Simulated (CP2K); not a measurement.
# AM1 run of C3H7NOSi (SMILES COC1=N[SiH]1C)

What is the energy change on altering one bond length of C3H7NOSi at AM1? 

Program for the calculation: CP2K 2026.2.

3 further runs of the same task are left out: 1 that didn't finish, 2 set aside as unsound or not needed.

### 1 The structure to begin with

C3H7NOSi: 13 atoms, total charge 0, spin state singlet. SMILES: `COC1=N[SiH]1C`. The shape comes from a force field and isn't a relaxed structure. This is one conformer, not always the lowest.

Bond lengths: C1–O2 1.395 Å, O2–C3 1.328 Å, C3–N4 1.210 Å, C3–Si5 1.727 Å, N4–Si5 1.892 Å, Si5–C6 1.840 Å, C1–H7 1.047 Å, C1–H8 1.106 Å, C1–H9 1.120 Å, Si5–H10 1.524 Å, C6–H11 1.075 Å, C6–H12 1.079 Å, C6–H13 1.134 Å. Some angles: C1–O2–C3 115.0°, O2–C3–N4 138.1°, O2–C3–Si5 143.8°, N4–C3–Si5 78.1°, C3–N4–Si5 63.2°, C3–Si5–N4 38.7°, C3–Si5–C6 120.1°, N4–Si5–C6 101.2°, O2–C1–H7 111.4°, O2–C1–H8 109.3°.

### 2 A single-point energy at AM1

Contents of run.inp:

```
&force_eval
 method Quickstep
 &dft
  charge 0
  multiplicity 1
  &qs
   method AM1
   eps_default 1.0E-10
   &se
    &coulomb
     cutoff [angstrom] 50
     rc_range [angstrom] 0
    &end coulomb
    &exchange
     cutoff [angstrom] 50
     rc_range [angstrom] 0
    &end exchange
   &end se
  &end qs
  &poisson
   periodic NONE
   poisson_solver ANALYTIC
  &end poisson
  &scf
   scf_guess ATOMIC
   eps_scf 1.0E-06
   max_scf 100
   added_mos 4
   &diagonalization
    algorithm STANDARD
   &end diagonalization
   &mixing
    method DIRECT_P_MIXING
    alpha 0.4
   &end mixing
  &end scf
  &print
   &moments
    periodic F
    reference COM
    max_moment 1
   &end moments
   &mo ON
    energies T
    occupation_numbers T
    ndigits 6
    &each
     qs_scf 0
    &end each
    add_last NUMERIC
   &end mo
   &hirshfeld OFF
   &end hirshfeld
  &end print
 &end dft
 &subsys
  &cell
   abc [angstrom] 16.2 17.9 15.9
   periodic NONE
  &end cell
  &coord
   C      6.673850     7.039300     8.946650
   O      7.978350     7.461000     8.689050
   C      8.137050     8.777200     8.607250
   N      7.460750     9.774300     8.717050
   Si     9.304850    10.027900     8.376550
   C      9.249750    11.075200     6.864950
   H      6.609450     5.994500     8.981250
   H      6.320750     7.498400     9.888950
   H      5.982150     7.441200     8.162150
   H      9.747950    10.813500     9.604950
   H     10.217850    11.503800     6.676850
   H      8.984350    10.470600     6.011050
   H      8.481050    11.905500     6.940650
  &end coord
 &end subsys
&end force_eval

&global
 project run
 run_type ENERGY
 print_level MEDIUM
&end global
```

On the command line:

```
$ OMP_NUM_THREADS=1 cp2k.psmp -i run.inp > run.out 2>&1
```

Output:

```text
CP2K| version string:                                       CP2K version 2026.2
[...]
 GLOBAL| Method name                                                        CP2K
[...]
 GLOBAL| Run type                                                         ENERGY
[...]
                             - Atoms:                                         13
[...]
                             - Spherical basis functions:                     31
[...]
 Number of electrons:                                                         34
[...]
     1 P_Mix/Diag. 0.40E+00    0.0     0.79750785       -30.8164943006 -3.08E+01
[...]
    18 DIIS/Diag.  0.99E-07    0.0     0.00000020       -40.0059077166 -1.02E-12
  *** SCF run converged in    18 steps ***
  Core-core repulsion energy [eV]:                           2766.51366516306143
  Core Hamiltonian energy [eV]:                             -1725.14832601736089
  Two-electron integral energy [eV]:                        -4259.96290110179234
  Electronic energy [eV]:                                   -3855.12977656825706
  Total energy [eV]:                                        -1088.61611140519585
  Atomic reference energy [eV]:                              1089.96144497621117
  Heat of formation [kcal/mol]:                                31.02413162229459
[...]
 SE_DIPOLE| Moment [Debye]         -1.32478881       0.65412892       0.60154185
 SE_DIPOLE| Derivative [a.u.]       0.00000000       0.00000000       0.00000000
 ENERGY| Total FORCE_EVAL ( QS ) energy [hartree]            -40.005907716556841
[...]
```

Wall time 0.22 s (1 thread of Arm Neoverse V2, shared host).

### 3 The distorted shape, same level

Contents of calc.inp:

```
&GLOBAL
   PROJECT calc
   RUN_TYPE ENERGY
   PRINT_LEVEL MEDIUM
&END GLOBAL
&FORCE_EVAL
   METHOD QUICKSTEP
   &DFT
      &QS
         METHOD AM1
         EPS_DEFAULT 1.0E-10
         &SE
            &COULOMB
               CUTOFF [angstrom] 50
               RC_RANGE [angstrom] 0
            &END COULOMB
            &EXCHANGE
               CUTOFF [angstrom] 50
               RC_RANGE [angstrom] 0
            &END EXCHANGE
         &END SE
      &END QS
      &POISSON
         PERIODIC NONE
         POISSON_SOLVER ANALYTIC
      &END POISSON
      ! SCF settings
      &SCF
         SCF_GUESS ATOMIC
         EPS_SCF 1.0E-06
         MAX_SCF 100
         ADDED_MOS 4
         &DIAGONALIZATION
            ALGORITHM STANDARD
         &END DIAGONALIZATION
         &MIXING
            METHOD DIRECT_P_MIXING
            ALPHA 0.4
         &END MIXING
      &END SCF
      ! extra output
      &PRINT
         &MOMENTS
            PERIODIC F
            REFERENCE COM
            MAX_MOMENT 1
         &END MOMENTS
         &MO ON
            ENERGIES T
            OCCUPATION_NUMBERS T
            NDIGITS 6
            &EACH
               QS_SCF 0
            &END EACH
            ADD_LAST NUMERIC
         &END MO
         &HIRSHFELD OFF
         &END HIRSHFELD
      &END PRINT
   &END DFT
   ! atoms, cell and kinds
   &SUBSYS
      ! vacuum box
      &CELL
         ABC 16.2 17.9 16.7
         PERIODIC NONE
      &END CELL
      &COORD
         C      6.673850     7.039300     9.773593
         O      7.978350     7.461000     9.515993
         C      8.137050     8.777200     9.434193
         N      7.460750     9.774300     9.543993
         Si     9.304850    10.027900     9.203493
         C      9.249750    11.075200     7.691893
         H      6.609450     5.994500     9.808193
         H      6.320750     7.498400    10.715893
         H      5.982150     7.441200     8.989093
         H      9.747950    10.813500    10.431893
         H     10.217850    11.503800     7.503793
         H      8.718954     9.866010     5.984107
         H      8.481050    11.905500     7.767593
      &END COORD
   &END SUBSYS
&END FORCE_EVAL
```

On the command line:

```
$ OMP_NUM_THREADS=1 cp2k.psmp -i calc.inp -o calc.out
```

Output:

```text
CP2K| version string:                                       CP2K version 2026.2
[...]
 GLOBAL| Method name                                                        CP2K
[...]
 GLOBAL| Run type                                                         ENERGY
[...]
                             - Atoms:                                         13
[...]
                             - Spherical basis functions:                     31
[...]
 Number of electrons:                                                         34
[...]
     1 P_Mix/Diag. 0.40E+00    0.0     0.79764991       -30.9769911917 -3.10E+01
[...]
    18 DIIS/Diag.  0.28E-06    0.0     0.00000088       -39.8232750513 -1.91E-11
  *** SCF run converged in    18 steps ***
  Core-core repulsion energy [eV]:                           2733.88894573381504
  Core Hamiltonian energy [eV]:                             -1717.62259440644971
  Two-electron integral energy [eV]:                        -4199.82555034755296
  Electronic energy [eV]:                                   -3817.53536958022642
  Total energy [eV]:                                        -1083.64642384641115
  Atomic reference energy [eV]:                              1089.96144497621117
  Heat of formation [kcal/mol]:                               145.62785836127088
[...]
 SE_DIPOLE| Moment [Debye]         -1.32157143       0.67883035       0.61880412
 SE_DIPOLE| Derivative [a.u.]       0.00000000       0.00000000       0.00000000
 ENERGY| Total FORCE_EVAL ( QS ) energy [hartree]            -39.823275051309750
[...]
```

Wall time 0.24 s (1 thread of Arm Neoverse V2, shared host).

### 4 Outcome

At AM1:

```
                                                          quantity           value
                                         first shape: total energy    -40.00591 Eh
                                        first shape: dipole moment          1.60 D
                                          first shape: HOMO energy        -9.26 eV
                                          first shape: LUMO energy        -0.63 eV
                                        first shape: HOMO–LUMO gap         8.62 eV
                                    first shape: heat of formation   31.0 kcal/mol
                                     distorted shape: total energy    -39.82328 Eh
                                    distorted shape: dipole moment          1.61 D
                                      distorted shape: HOMO energy        -8.96 eV
                                      distorted shape: LUMO energy        -0.77 eV
                                    distorted shape: HOMO–LUMO gap         8.19 eV
                                distorted shape: heat of formation  145.6 kcal/mol
energy change with the C6–H12 bond stretched from 1.079 to 2.159 Å        4.970 eV
```

**Reading.** One bond (distorted shape) is far stretched, which a spin-restricted single reference describes badly. With the C6–H12 bond stretched from 1.079 to 2.159 Å the energy rises by 4.97 eV (115 kcal/mol). The first shape isn't relaxed at this level, so the change isn't measured from a minimum. A restricted reference can't describe the breaking bond well at this length.
